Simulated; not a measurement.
**TiAl3: one candidate structure**

Aim: relax TiAl3 from this start, TmCd3 type (Cmcm, No. 63), and see where it ends.

Method: DFT PBE, scalar-relativistic, plane waves, PAW.

**1. The structure to begin with**

The structure is orthorhombic, space group Cmcm (No. 63). The conventional cell has a = 6.221 Å, b = 9.299 Å, c = 4.200 Å, α = 90.00°, β = 90.00°, γ = 90.00°. Ti (site symmetry m2m) is surrounded by 12 Al at 2.76 to 3.14 Å. Al (site symmetry m2m) has 8 Al at 2.59 to 2.84 Å and 2 Ti at 2.76 Å as nearest neighbours. Al (site symmetry m) has 7 Al at 2.59 to 2.84 Å and 4 Ti at 2.77 to 2.86 Å as nearest neighbours.

Structure file:

```cif
data_structure
_symmetry_space_group_name_H-M 'Cmcm'
_symmetry_Int_Tables_number 63
_cell_length_a 6.2213
_cell_length_b 9.2991
_cell_length_c 4.1998
_cell_angle_alpha 90.000
_cell_angle_beta 90.000
_cell_angle_gamma 90.000
_cell_volume 242.97
loop_
_atom_site_label
_atom_site_type_symbol
_atom_site_symmetry_multiplicity
_atom_site_Wyckoff_symbol
_atom_site_fract_x
_atom_site_fract_y
_atom_site_fract_z
_atom_site_occupancy
Ti1 Ti 4 c 0.50000 0.86790 0.25000 1
Al1 Al 4 c 0.50000 0.32490 0.25000 1
Al2 Al 8 g 0.21290 0.09500 0.25000 1
```

This is candidate A: TmCd3 type (Cmcm, No. 63).

**2. A first look at the start (candidate A)**

input.yaml

```yaml
crystal:
  lattice:
    - [3.1106387594, -4.6495356481, 0.0]
    - [3.1106387594, 4.6495356481, 0.0]
    - [0.0, 0.0, 4.1997783617]
  atoms:
    - { symbol: Ti, position: [0.6321, 0.3679, 0.25] }
    - { symbol: Ti, position: [0.3679, 0.6321, 0.75] }
    - { symbol: Al, position: [0.1751, 0.8249, 0.25] }
    - { symbol: Al, position: [0.8249, 0.1751, 0.75] }
    - { symbol: Al, position: [0.1179, 0.3079, 0.25] }
    - { symbol: Al, position: [0.8821, 0.6921, 0.75] }
    - { symbol: Al, position: [0.3079, 0.1179, 0.75] }
    - { symbol: Al, position: [0.6921, 0.8821, 0.25] }
basis:
  ecutwfc: 420
kpoints:
  mp_grid: { grid: [4, 4, 4] }
hamiltonian:
  xc: pbe
scf:
  occupations: { method: gaussian, width: 0.1 }
  lower_state_search: "off"
output:
  forces: true
  stress: true
  eigenvalues: true
```

Standard output (excerpt; [...] marks lines left out):

```text
[...]
SCF converged after 6 iterations
Free energy (F): -8225.832664 eV
[...]
E sigma→0 (E₀):  -8225.823135 eV
Entropy (-TS):   -0.019057 eV (-2.382 meV/atom)
Fermi energy:    10.613905 eV
[...]
--- Forces (eV/Å), atoms counted from 1 ---
  atom   1  Ti     0.00000000    -0.05656777     0.00000000
  atom   2  Ti    -0.00000000     0.05656777     0.00000000
  atom   3  Al     0.00000000     0.03401390     0.00000000
  atom   4  Al    -0.00000000    -0.03401390     0.00000000
  atom   5  Al     0.61147950    -0.47430967     0.00000000
  atom   6  Al    -0.61147950     0.47430967     0.00000000
  atom   7  Al     0.61147950     0.47430967     0.00000000
  atom   8  Al    -0.61147950    -0.47430967     0.00000000
[...]
--- Stress (GPa, compression-positive) ---
        4.452542      -0.000000      -0.000000
       -0.000000       4.100938      -0.000000
       -0.000000      -0.000000      12.769993
  P = ⅓ Tr σ = 7.1078 GPa (71.078 kbar)
--- Band table (eV; the first three rows and the last of 21) ---
[...]
```

Wall time 1.8 s (1 thread of an x86-64 CPU, shared host); peak memory 0.44 GiB.

From the probe: pressure 7.1 GPa, largest force 0.77 eV/Å, gap on this mesh none (metal). With stress or forces this large, a rough relaxation on a coarse mesh goes ahead of the careful one.

**3. A loose first relaxation (candidate A)**

input.yaml: that of step 2 with these lines changed.

```diff
@@ -27 +27,6 @@
   eigenvalues: true
+relax:
+  adjacent_minimum: "off"
+  f_tol: 0.04
+  max_steps: 70
+  cell: { stress_tol: 0.4 }
```

Standard output:

```text
Warning: RAYON_NUM_THREADS=1 ignored (pool sized by the plan → 1); use --threads N
Engine: dft, x86_64-unknown-linux-gnu
Pseudopotentials: kind: paw
Pseudopotential: Ti, paw, valence charge 12, recommended cutoff 420 eV (normal), Ti.paw
Pseudopotential: Al, paw, valence charge 3, recommended cutoff 420 eV (normal), Al.paw
Functional definition: PBE
  parameter kappa = 0.804
  parameter beta = 0.06672455060314922
  exchange = pbe_x(kappa = kappa, mu = beta*pi^2/3)
  correlation = pbe_c(beta = beta)
Crystal: 8 atoms, lattice volume = 121.483 Å³
Basis set: ecut = 420 eV, 2375 PW (Γ), exchange–correlation on 80×80×60 points (8 copies of the dense FFT grid, shifted against one another)
Bands: 29, of which v1, the nominal top of the filled ones, is band 21 counted from 1 (20 counted from 0)
Symmetry: 8 space group operations
Space group: Cmcm (ITA 63), of the structure as read, at distance tolerance 5.0e-5 Å
k-points: 21 of 64
Non-local potential: Ti, projectors of the file, l = 0: 3, l = 1: 2, l = 2: 3, l = 3: 1
Non-local potential: Al, projectors of the file, l = 0: 2, l = 1: 2, l = 2: 1
PAW form: soft (Blöchl's): semilocal exchange-correlation on the pseudo side does not see the compensation charge
PAW one-centre angular grid: Ti, 590 points (default); XC on 64 Gauss nodes
PAW one-centre angular grid: Al, 110 points (default); XC on 64 Gauss nodes
Initial density: superposition of atomic densities (neutral atoms: chi_scale 0, normalization atom), corrected by the library's trained network
Initial wavefunctions: pseudopotential atomic-orbital guess
Functional: x = pbe(κ = 0.804, μ = 0.2195149727645171), c = pbe(β = 0.06672455060314922)
SCF iter   1: F=—  HF=-8225.842079 eV  |F-HF|=—  |Δ(HF+E_count)|=         —  Δρ=4.34e-3  dr2=4.21e-2  ethr=1.77e-3  ⟨swp⟩=6.0  Hψ=2954  notcnv=0
preconditioner: auto → Kerker (q_TF=auto, 2.286 Å⁻¹)  [metal: Δε(μ)=0.050 eV  Ē_g=5.310 eV  σ=0.100 eV  W_gap=0.27  n_scr=26 (ndim 8)  ℏωp=17.2 eV  f_vac=0.000  D(μ)=3.53/eV (n_scr^D=26)]
SCF iter   2: F=—  HF=-8225.836227 eV  |F-HF|=—  |Δ(HF+E_count)|=   5.85e-3  Δρ=2.13e-3  dr2=1.33e-2  ethr=1.00e-4  ⟨swp⟩=1.1  Hψ=779  notcnv=0
SCF iter   3: F=—  HF=-8225.833063 eV  |F-HF|=—  |Δ(HF+E_count)|=   3.16e-3  Δρ=6.66e-4  dr2=9.72e-4  ethr=3.17e-5  ⟨swp⟩=2.0  Hψ=806  notcnv=0
SCF iter   4: F=—  HF=-8225.832833 eV  |F-HF|=—  |Δ(HF+E_count)|=   2.30e-4  Δρ=1.03e-4  dr2=1.41e-5  ethr=2.31e-6  ⟨swp⟩=2.0  Hψ=818  notcnv=0
SCF iter   5: F=—  HF=-8225.832664 eV  |F-HF|=—  |Δ(HF+E_count)|=   1.68e-4  Δρ=3.11e-5  dr2=1.45e-6  ethr=3.37e-8  ⟨swp⟩=2.4  Hψ=848  notcnv=0
SCF iter   6: F=-8225.832664 eV  HF=-8225.832664 eV  |F-HF|=1.23e-8  |Δ(HF+E_count)|=   1.86e-7  Δρ=4.55e-6  dr2=2.44e-8  ethr=2.38e-10  ⟨swp⟩=7.5  Hψ=2684  notcnv=0
SCF 1 converged in 6 iterations: F = -8225.832664 eV  dr2 = 2.44e-8
relax step   1: F+E_penalty+E_count = -8225.83266404 eV  Δ(F+E_penalty+E_count) = +0.000e0 eV  max|allowed force component| = 6.115e-1 eV/Å  Δτ_max = 0.0000 Å  P = +7.108 GPa  Ω = 121.483 Å³  (6 SCF iters, dr2 threshold 1.00e-7 eV, accepted)
Crystal: 8 atoms, lattice volume = 128.247 Å³
Basis set: ecut = 420 eV, 2507 PW (Γ), exchange–correlation on 80×80×60 points (8 copies of the dense FFT grid, shifted against one another)
Initial density: handed on by an earlier stage of this run
Initial wavefunctions: those handed on with the density
iter 1 solved again at ethr=1.88e-4 eV; its pass at ethr=3.10e-3 eV (dr2=7.91e-2 eV) is discarded
SCF iter   1: F=—  HF=-8226.406089 eV  |F-HF|=—  |Δ(HF+E_count)|=         —  Δρ=7.45e-3  dr2=8.05e-2  ethr=1.88e-4  ⟨swp⟩=1.0  Hψ=3486  notcnv=0
preconditioner: auto → Kerker (q_TF=auto, 2.265 Å⁻¹)  [metal: Δε(μ)=0.071 eV  Ē_g=5.153 eV  σ=0.100 eV  W_gap=0.38  n_scr=26 (ndim 8)  ℏωp=16.7 eV  f_vac=0.000  D(μ)=3.67/eV (n_scr^D=26)]
SCF iter   2: F=—  HF=-8226.392589 eV  |F-HF|=—  |Δ(HF+E_count)|=   1.35e-2  Δρ=4.44e-3  dr2=3.12e-2  ethr=1.88e-4  ⟨swp⟩=1.0  Hψ=609  notcnv=0
SCF iter   3: F=—  HF=-8226.385018 eV  |F-HF|=—  |Δ(HF+E_count)|=   7.57e-3  Δρ=4.27e-4  dr2=2.53e-4  ethr=7.43e-5  ⟨swp⟩=2.2  Hψ=832  notcnv=0
SCF iter   4: F=—  HF=-8226.385072 eV  |F-HF|=—  |Δ(HF+E_count)|=   5.39e-5  Δρ=1.20e-4  dr2=1.72e-5  ethr=6.03e-7  ⟨swp⟩=2.5  Hψ=955  notcnv=0
iter 5 did not close the SCF: its close was put off for the readings that it lacked (scf_convergence_deferred on its scf_iter line)
SCF iter   5: F=-8226.385069 eV  HF=-8226.385069 eV  |F-HF|=2.86e-7  |Δ(HF+E_count)|=   2.98e-6  Δρ=2.03e-5  dr2=5.83e-7  ethr=4.10e-8  ⟨swp⟩=2.8  Hψ=1029  notcnv=0
SCF iter   6: F=-8226.385069 eV  HF=-8226.385069 eV  |F-HF|=1.43e-8  |Δ(HF+E_count)|=   1.26e-7  Δρ=4.66e-6  dr2=2.60e-8  ethr=1.39e-9  ⟨swp⟩=3.7  Hψ=2567  notcnv=0
SCF 2 converged in 6 iterations: F = -8226.385069 eV  dr2 = 2.60e-8
relax step   2: F+E_penalty+E_count = -8226.38506900 eV  Δ(F+E_penalty+E_count) = -5.524e-1 eV  max|allowed force component| = 3.281e-1 eV/Å  Δτ_max = 0.1029 Å  P = -0.067 GPa  Ω = 128.247 Å³  energy of the carried Pulay correction = -2.389e-3 eV  (6 SCF iters, dr2 threshold 8.00e-7 eV, accepted)
Crystal: 8 atoms, lattice volume = 127.939 Å³
Basis set: ecut = 420 eV, 2515 PW (Γ), exchange–correlation on 80×80×60 points (8 copies of the dense FFT grid, shifted against one another)
iter 1 solved again at ethr=3.51e-4 eV; its pass at ethr=3.10e-3 eV (dr2=1.48e-1 eV) is discarded
SCF iter   1: F=—  HF=-8226.716895 eV  |F-HF|=—  |Δ(HF+E_count)|=         —  Δρ=9.05e-3  dr2=1.49e-1  ethr=3.51e-4  ⟨swp⟩=1.0  Hψ=3708  notcnv=0
preconditioner: auto → Kerker (q_TF=auto, 2.266 Å⁻¹)  [metal: Δε(μ)=0.033 eV  Ē_g=5.115 eV  σ=0.100 eV  W_gap=0.18  n_scr=26 (ndim 8)  ℏωp=16.7 eV  f_vac=0.000  D(μ)=7.36/eV (n_scr^D=70)]
SCF iter   2: F=—  HF=-8226.693762 eV  |F-HF|=—  |Δ(HF+E_count)|=   2.31e-2  Δρ=5.11e-3  dr2=5.03e-2  ethr=3.51e-4  ⟨swp⟩=1.0  Hψ=610  notcnv=0
SCF iter   3: F=—  HF=-8226.681641 eV  |F-HF|=—  |Δ(HF+E_count)|=   1.21e-2  Δρ=6.99e-4  dr2=1.01e-3  ethr=1.20e-4  ⟨swp⟩=2.3  Hψ=838  notcnv=0
SCF iter   4: F=—  HF=-8226.681399 eV  |F-HF|=—  |Δ(HF+E_count)|=   2.43e-4  Δρ=1.72e-4  dr2=3.26e-5  ethr=2.40e-6  ⟨swp⟩=2.1  Hψ=865  notcnv=0
SCF iter   5: F=—  HF=-8226.681506 eV  |F-HF|=—  |Δ(HF+E_count)|=   1.07e-4  Δρ=4.14e-5  dr2=1.89e-6  ethr=7.75e-8  ⟨swp⟩=2.0  Hψ=1048  notcnv=0
SCF iter   6: F=-8226.681505 eV  HF=-8226.681505 eV  |F-HF|=2.56e-8  |Δ(HF+E_count)|=   3.33e-7  Δρ=9.99e-6  dr2=1.04e-7  ethr=1.90e-9  ⟨swp⟩=6.9  Hψ=2982  notcnv=0
SCF 3 converged in 6 iterations: F = -8226.681505 eV  dr2 = 1.04e-7
relax step   3: F+E_penalty+E_count = -8226.68150544 eV  Δ(F+E_penalty+E_count) = -2.964e-1 eV  max|allowed force component| = 2.467e-1 eV/Å  Δτ_max = 0.1272 Å  P = -0.580 GPa  Ω = 127.939 Å³  energy of the carried Pulay correction = -2.283e-3 eV  (6 SCF iters, dr2 threshold 8.00e-7 eV, accepted)
[... from here on, the SCF cycles and remarks between the steps are left out ...]
relax step   4: F+E_penalty+E_count = -8226.79955028 eV  Δ(F+E_penalty+E_count) = -1.180e-1 eV  max|allowed force component| = 2.677e-1 eV/Å  Δτ_max = 0.0703 Å  P = +1.011 GPa  Ω = 125.698 Å³  energy of the carried Pulay correction = -1.504e-3 eV  (6 SCF iters, dr2 threshold 8.00e-7 eV, accepted)
relax step   5: F+E_penalty+E_count = -8226.47278083 eV  Δ(F+E_penalty+E_count) = +3.268e-1 eV  max|allowed force component| = 9.268e-1 eV/Å  Δτ_max = 0.1294 Å  P = +4.835 GPa  Ω = 123.344 Å³  energy of the carried Pulay correction = -6.706e-4 eV  (6 SCF iters, dr2 threshold 8.00e-7 eV, rejected (line search))
relax step   6: F+E_penalty+E_count = -8226.84668986 eV  Δ(F+E_penalty+E_count) = -4.714e-2 eV  max|allowed force component| = 7.471e-2 eV/Å  Δτ_max = 0.0350 Å  P = +0.332 GPa  Ω = 126.458 Å³  energy of the carried Pulay correction = -1.770e-3 eV  (7 SCF iters, accepted)
relax step   7: F+E_penalty+E_count = -8226.84055920 eV  Δ(F+E_penalty+E_count) = +6.131e-3 eV  max|allowed force component| = 1.151e-1 eV/Å  Δτ_max = 0.0182 Å  P = -0.502 GPa  Ω = 127.772 Å³  energy of the carried Pulay correction = -2.226e-3 eV  (6 SCF iters, dr2 threshold 8.00e-7 eV, rejected (line search))
relax step   8: F+E_penalty+E_count = -8226.85334488 eV  Δ(F+E_penalty+E_count) = -6.655e-3 eV  max|allowed force component| = 5.018e-2 eV/Å  Δτ_max = 0.0178 Å  P = +0.070 GPa  Ω = 126.869 Å³  energy of the carried Pulay correction = -1.913e-3 eV  (6 SCF iters, accepted)
relax step   9: F+E_penalty+E_count = -8226.85555924 eV  Δ(F+E_penalty+E_count) = -2.214e-3 eV  max|allowed force component| = 2.079e-3 eV/Å  Δτ_max = 0.0087 Å  P = -0.037 GPa  Ω = 126.972 Å³  energy of the carried Pulay correction = -1.949e-3 eV  (6 SCF iters, dr2 threshold 8.00e-7 eV, accepted)
relax step  10: F+E_penalty+E_count = -8226.87542702 eV  Δ(F+E_penalty+E_count) = -1.987e-2 eV  max|allowed force component| = 1.965e-3 eV/Å  Δτ_max = 0.0000 Å  P = +0.193 GPa  Ω = 126.972 Å³  stress off target by 5.20e-1 GPa  SCF on the basis re-selected at this cell (its energy is not comparable with the rows above)  (6 SCF iters)
relax step  11: F+E_penalty+E_count = -8226.87599962 eV  Δ(F+E_penalty+E_count) = -5.726e-4 eV  max|allowed force component| = 1.855e-3 eV/Å  Δτ_max = 0.0010 Å  P = +0.006 GPa  Ω = 127.248 Å³  energy of the carried Pulay correction = -9.852e-5 eV  (6 SCF iters, dr2 threshold 6.77e-7 eV, accepted)
iter 1 solved again at ethr=3.50e-7 eV; its pass at ethr=3.10e-3 eV (dr2=1.47e-4 eV) is discarded
SCF iter   1: F=—  HF=-8226.876053 eV  |F-HF|=—  |Δ(HF+E_count)|=         —  Δρ=4.68e-5  dr2=7.74e-8  ethr=3.50e-7  ⟨swp⟩=2.7  Hψ=4242  notcnv=0
eigensolver tolerance schedule: the retry pair's looser diagonalisation over-reported the residual by 1901.39 of it (diagonalisation noise at 0.27 of the residual, at the tolerance the schedule requests for it); recorded, not acted on — ethr = c·dr2/N_el stays at c = 1.0e-1
preconditioner: auto → Resta (q_TF=auto, 2.268 Å⁻¹)  ε∞=11.3  [insulator: Δε(μ)=0.123 eV  Ē_g=5.237 eV  σ=0.100 eV  W_gap=0.60  n_scr=26 (ndim 8)  ℏωp=16.8 eV  f_vac=0.000  D(μ)=5.23/eV (n_scr^D=46)  ε∞_Penn≈11.3]
SCF iter   2: F=—  HF=-8226.876108 eV  |F-HF|=—  |Δ(HF+E_count)|=   5.55e-5  Δρ=2.37e-5  dr2=1.96e-8  ethr=1.84e-10  ⟨swp⟩=2.3  Hψ=929  notcnv=0
iter 3 did not close the SCF: its close was put off for the readings that it lacked (scf_convergence_deferred on its scf_iter line)
SCF iter   3: F=-8226.876109 eV  HF=-8226.876109 eV  |F-HF|=1.85e-7  |Δ(HF+E_count)|=   1.29e-6  Δρ=8.41e-6  dr2=2.32e-9  ethr=4.67e-11  ⟨swp⟩=1.0  Hψ=609  notcnv=0
iter 4 did not close the SCF: its close was put off for the readings that it lacked (scf_convergence_deferred on its scf_iter line)
SCF iter   4: F=-8226.876109 eV  HF=-8226.876109 eV  |F-HF|=1.64e-11  |Δ(HF+E_count)|=   1.85e-7  Δρ=1.75e-7  dr2=3.35e-11  ethr=5.52e-12  ⟨swp⟩=1.0  Hψ=609  notcnv=0
iter 5 did not close the SCF: its close was put off for the readings that it lacked (scf_convergence_deferred on its scf_iter line)
SCF iter   5: F=-8226.876109 eV  HF=-8226.876109 eV  |F-HF|=0.00e0  |Δ(HF+E_count)|=  5.46e-12  Δρ=5.26e-8  dr2=3.51e-12  ethr=1.00e-12  ⟨swp⟩=1.0  Hψ=609  notcnv=0
iter 6 did not close the SCF: its close was put off for the readings that it lacked (scf_convergence_deferred on its scf_iter line)
SCF iter   6: F=-8226.876109 eV  HF=-8226.876109 eV  |F-HF|=3.64e-12  |Δ(HF+E_count)|=  1.82e-12  Δρ=2.39e-8  dr2=8.95e-13  ethr=1.00e-12  ⟨swp⟩=1.0  Hψ=609  notcnv=0
SCF iter   7: F=-8226.876109 eV  HF=-8226.876109 eV  |F-HF|=0.00e0  |Δ(HF+E_count)|=  1.82e-12  Δρ=9.37e-9  dr2=1.13e-13  ethr=1.00e-12  ⟨swp⟩=7.4  Hψ=1482  notcnv=0
SCF 12 converged in 7 iterations: F = -8226.876109 eV  dr2 = 1.13e-13
relax step  12: F+E_penalty+E_count = -8226.87610946 eV  Δ(F+E_penalty+E_count) = -1.098e-4 eV  max|allowed force component| = 1.855e-3 eV/Å  Δτ_max = 0.0000 Å  P = +0.007 GPa  Ω = 127.248 Å³  stress off target by 2.43e-2 GPa  SCF on the basis re-selected at this cell (its energy is not comparable with the rows above)  (7 SCF iters)
basis re-selected at this cell: Δ(F+E_penalty+E_count) = -1.098e-4 eV, ΔP = +0.000 GPa vs the last step (what re-selecting the basis moved, of the pressure what is left beyond the Pulay correction that the steps carried, after the strain that the cell walked since its last selection, with what the two solves' SCF thresholds leave and, on support functions, any second-order correction that the steps lacked; it is no measure of the basis error at this ecutwfc). This SCF's stress stands 2.43e-2 GPa from its target on what of the cell is left free (relax.cell.stress_tol is 4.00e-1 GPa) and its largest allowed force component is 1.86e-3 eV/Å (relax.f_tol is 4.00e-2 eV/Å): within both
SCF converged after 7 iterations
Free energy (F): -8226.876109 eV
Harris-Foulkes:  -8226.876109 eV  (|F-HF|=0.00e0)
Internal energy: -8226.849958 eV  (E = F + TS)
E sigma→0 (E₀):  -8226.863034 eV
Entropy (-TS):   -0.026152 eV (-3.269 meV/atom)
Fermi energy:    10.110569 eV
--- Per-component energies (eV) ---
  E_band       = -304.593099
  E_kinetic    = 688.001881
  E_local      = -2411.110357  (includes V_loc(G=0)·N_el)
  E_nonlocal   = 80.730294
  E_hartree    = 1062.786666
  E_xc         = -435.825127
  E_vxc        = -420.963258  (∫ρ·V_xc dr)
  E_paw        = -4901.683192  (= ΣΔE_a)
  E_vpaw       = -366.825211  (= ΣTr[D̂ρ^β])
  E_aug_tail   = 0.000232  (compensation charges beyond the density's cutoff)
  E_ewald      = -2309.750355
  E_smearing   = -0.026152  (= −TS)
  E_closure    = 0.000000  (closes the sum)
  Σ components = -8226.876109   (vs F -8226.876109, Δ=0.00e0)
--- Forces (eV/Å), atoms counted from 1 ---
  atom   1  Ti     0.00000000    -0.00185518     0.00000000
  atom   2  Ti     0.00000000     0.00185518     0.00000000
  atom   3  Al     0.00000000    -0.00083358     0.00000000
  atom   4  Al     0.00000000     0.00083358     0.00000000
  atom   5  Al     0.00008707     0.00149962    -0.00000000
  atom   6  Al    -0.00008707    -0.00149962     0.00000000
  atom   7  Al     0.00008707    -0.00149962    -0.00000000
  atom   8  Al    -0.00008707     0.00149962     0.00000000
  max |Σ_I F_I| component: 1.73e-18 eV/Å
--- Stress (GPa, compression-positive) ---
       -0.003161       0.000000       0.000000
        0.000000      -0.001292       0.000000
        0.000000       0.000000       0.024321
  P = ⅓ Tr σ = 0.0066 GPa (0.066 kbar)
--- Band table (eV; the first three rows and the last of 21) ---
  k-point 0: bands = ["-46.8034", "-46.8015", "-23.1378", "-23.1377", "-23.1250", "-23.1249", "-23.0831", "-23.0687", "-0.5352", "4.4574", "4.8944", "4.8950", "5.3100", "5.9298", "5.9304", "5.9521", "7.6477", "8.8404", "8.8411", "9.3654", "9.3673", "9.7755", "9.7756", "10.5153", "11.0038", "11.0042", "12.3203", "12.6891", "13.2345"]
  k-point 1: bands = ["-46.8031", "-46.8018", "-23.1358", "-23.1357", "-23.1268", "-23.1267", "-23.0822", "-23.0721", "-0.1154", "2.9576", "5.2170", "5.2176", "5.6894", "6.1001", "6.1006", "6.3594", "8.0032", "8.0041", "8.0993", "8.0997", "8.9580", "10.5781", "10.6066", "10.6074", "10.9923", "11.2703", "11.2708", "11.4966", "12.6243"]
  k-point 2: bands = ["-46.8024", "-46.8024", "-23.1312", "-23.1312", "-23.1311", "-23.1311", "-23.0784", "-23.0784", "1.1026", "1.1026", "6.0310", "6.0310", "6.0317", "6.0317", "6.5324", "6.5324", "7.2344", "7.2344", "7.2345", "7.2345", "9.1971", "9.1971", "11.1315", "11.1315", "11.1323", "11.1323", "11.1858", "11.1858", "13.2618"]
  k-point 20: bands = ["-46.8024", "-46.8024", "-23.1335", "-23.1335", "-23.1314", "-23.1314", "-23.0769", "-23.0769", "2.2960", "2.2960", "2.9578", "2.9578", "5.4410", "5.4410", "5.9761", "5.9761", "8.5330", "8.5330", "9.8036", "9.8036", "10.1763", "10.1763", "10.9289", "10.9289", "11.2546", "11.2546", "12.0971", "12.0971", "12.8279"]
--- Relaxed structure (10 steps of the walk, 8 accepted, 2 SCFs on fresh bases) ---
  F+E_penalty+E_count = -8226.87610946 eV   max|allowed force component| = 1.855e-3 eV/Å   (the final SCF, on the basis selected at the relaxed cell)
  cell:  # Å, volume = 127.2477 Å³
    - [2.781997290846706, -4.818188932336628, -4.3285513393403026e-35]
    - [2.781997290846706, 4.818188932336628, 1.1319500220227736e-33]
    - [7.349213457647359e-34, 5.3077652749675375e-34, 4.746563510714033]
  atoms:
    - { symbol: Ti, position: [0.6666304140757793, 0.3333695859242207, 0.24999999999999997] }
    - { symbol: Ti, position: [0.3333695859242207, 0.6666304140757793, 0.75] }
    - { symbol: Al, position: [0.16658215900642687, 0.8334178409935729, 0.24999999999999997] }
    - { symbol: Al, position: [0.8334178409935729, 0.16658215900642687, 0.75] }
    - { symbol: Al, position: [0.1665773749288394, 0.3331467748473842, 0.24999999999999997] }
    - { symbol: Al, position: [0.8334226250711607, 0.666853225152616, 0.75] }
    - { symbol: Al, position: [0.3331467748473842, 0.16657737492883945, 0.75] }
    - { symbol: Al, position: [0.666853225152616, 0.8334226250711607, 0.24999999999999997] }
```

Run time: 22 s. Hardware: 1 thread of an x86-64 CPU, shared host; peak memory 0.47 GiB.

Relaxation path:

```csv
step,energy from step 1 (eV/cell),largest force component (eV/Å),pressure (GPa),volume (Å³)
1,0.0000,0.6115,7.11,121.48
2,-0.5524,0.3281,-0.07,128.25
3,-0.8488,0.2467,-0.58,127.94
4,-0.9669,0.2677,1.01,125.70
5,-0.6401,0.9268,4.83,123.34
6,-1.0140,0.0747,0.33,126.46
7,-1.0079,0.1151,-0.50,127.77
8,-1.0207,0.0502,0.07,126.87
9,-1.0229,0.0021,-0.04,126.97
10,-1.0428,0.0020,0.19,126.97
11,-1.0433,0.0019,0.01,127.25
12,-1.0434,0.0019,0.01,127.25
```

Step 1 is the start. Steps 10, 12 each repeat the geometry before them on a plane-wave basis chosen anew, so the energy can jump there without any move. The walk judges its steps with a correction for the finite basis (Pulay term) that this column leaves out, so accepted steps can climb here and lower ones be refused.

Lengths and angles in the start's conventional setting:

|  | before | after | change |
| --- | --- | --- | --- |
| a (Å) | 6.221 | 5.564 | -10.6 % |
| b (Å) | 9.299 | 9.636 | +3.6 % |
| c (Å) | 4.200 | 4.747 | +13.0 % |
| volume (Å³/atom) | 15.19 | 15.91 | +4.7 % |
| shortest distance (Å) | 2.592 | 2.780 | +7.3 % |
| space group (0.01 Å) | Cmcm | P6_3/mmc | changed |

The run keeps the 8 symmetry operations of the start, so it could not have lowered the symmetry.

[end of part 1 of 2]
